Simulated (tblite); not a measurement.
# C4H13ClO2Si2: the cost of one run

Computed with tblite 0.8.0 (tight binding) and PySCF 2.14.0 (DFT, with response routines of our own); each step states its level. Atoms count from 0 throughout.

## Step 1: The molecule as given

22 atoms, charge 0, multiplicity 1; geometry from: MMFF94s geometry.

Bonds of the start (Å): C0–H10 1.10, C0–H11 1.09, C0–H9 1.09, C0–Si1 1.89, C2–H12 1.11, C2–H13 1.09, C2–H14 1.10, C3–H15 1.07, C3–H16 1.10, C3–H17 1.11, C7–Cl8 1.77, C7–H20 1.08, C7–H21 1.10, O4–Si5 1.65, O6–H19 0.96, Si1–C2 1.87, Si1–C3 1.88, Si1–O4 1.67, Si5–C7 1.87, Si5–H18 1.48, Si5–O6 1.67.

## Step 2: GFN2-xTB relaxation, conformer 1

The job: settings as JSON, then the geometry in Å.

```
{"job": {"xc": "GFN2-xTB", "basis": "xTB", "kind": "relax"}, "charge": 0, "multiplicity": 1}
C     -1.181600    -0.889400     1.632300
Si    -1.024900    -0.094500    -0.072700
C     -1.252200     1.753500     0.104000
C     -2.404700    -0.758100    -1.163500
O      0.456700    -0.448000    -0.752400
Si     2.056800    -0.636100    -0.376900
O      2.786000    -1.246400    -1.745900
C      2.902200     0.910200     0.235800
Cl     2.311900     1.333200     1.855200
H     -0.443000    -0.494400     2.328200
H     -2.182200    -0.684100     2.052300
H     -1.067000    -1.974400     1.570600
H     -2.258200     1.982600     0.514800
H     -0.510500     2.191000     0.767500
H     -1.174400     2.251800    -0.873300
H     -2.360900    -0.311400    -2.137400
H     -3.379900    -0.537900    -0.714100
H     -2.316500    -1.855800    -1.265200
H      2.156300    -1.694200     0.659600
H      2.196900    -1.309100    -2.501100
H      3.974800     0.773300     0.310300
H      2.703900     1.757500    -0.428900
```

The run is started by

```bash
> OMP_NUM_THREADS=1 python ens_run.py task.json out
```

This one command runs the whole study; its stages follow in the order run.

**Question.** How long does this first job take on 1 thread of Intel Xeon Platinum 8259CL at 2.50GHz, shared host?

About 3.2 s.
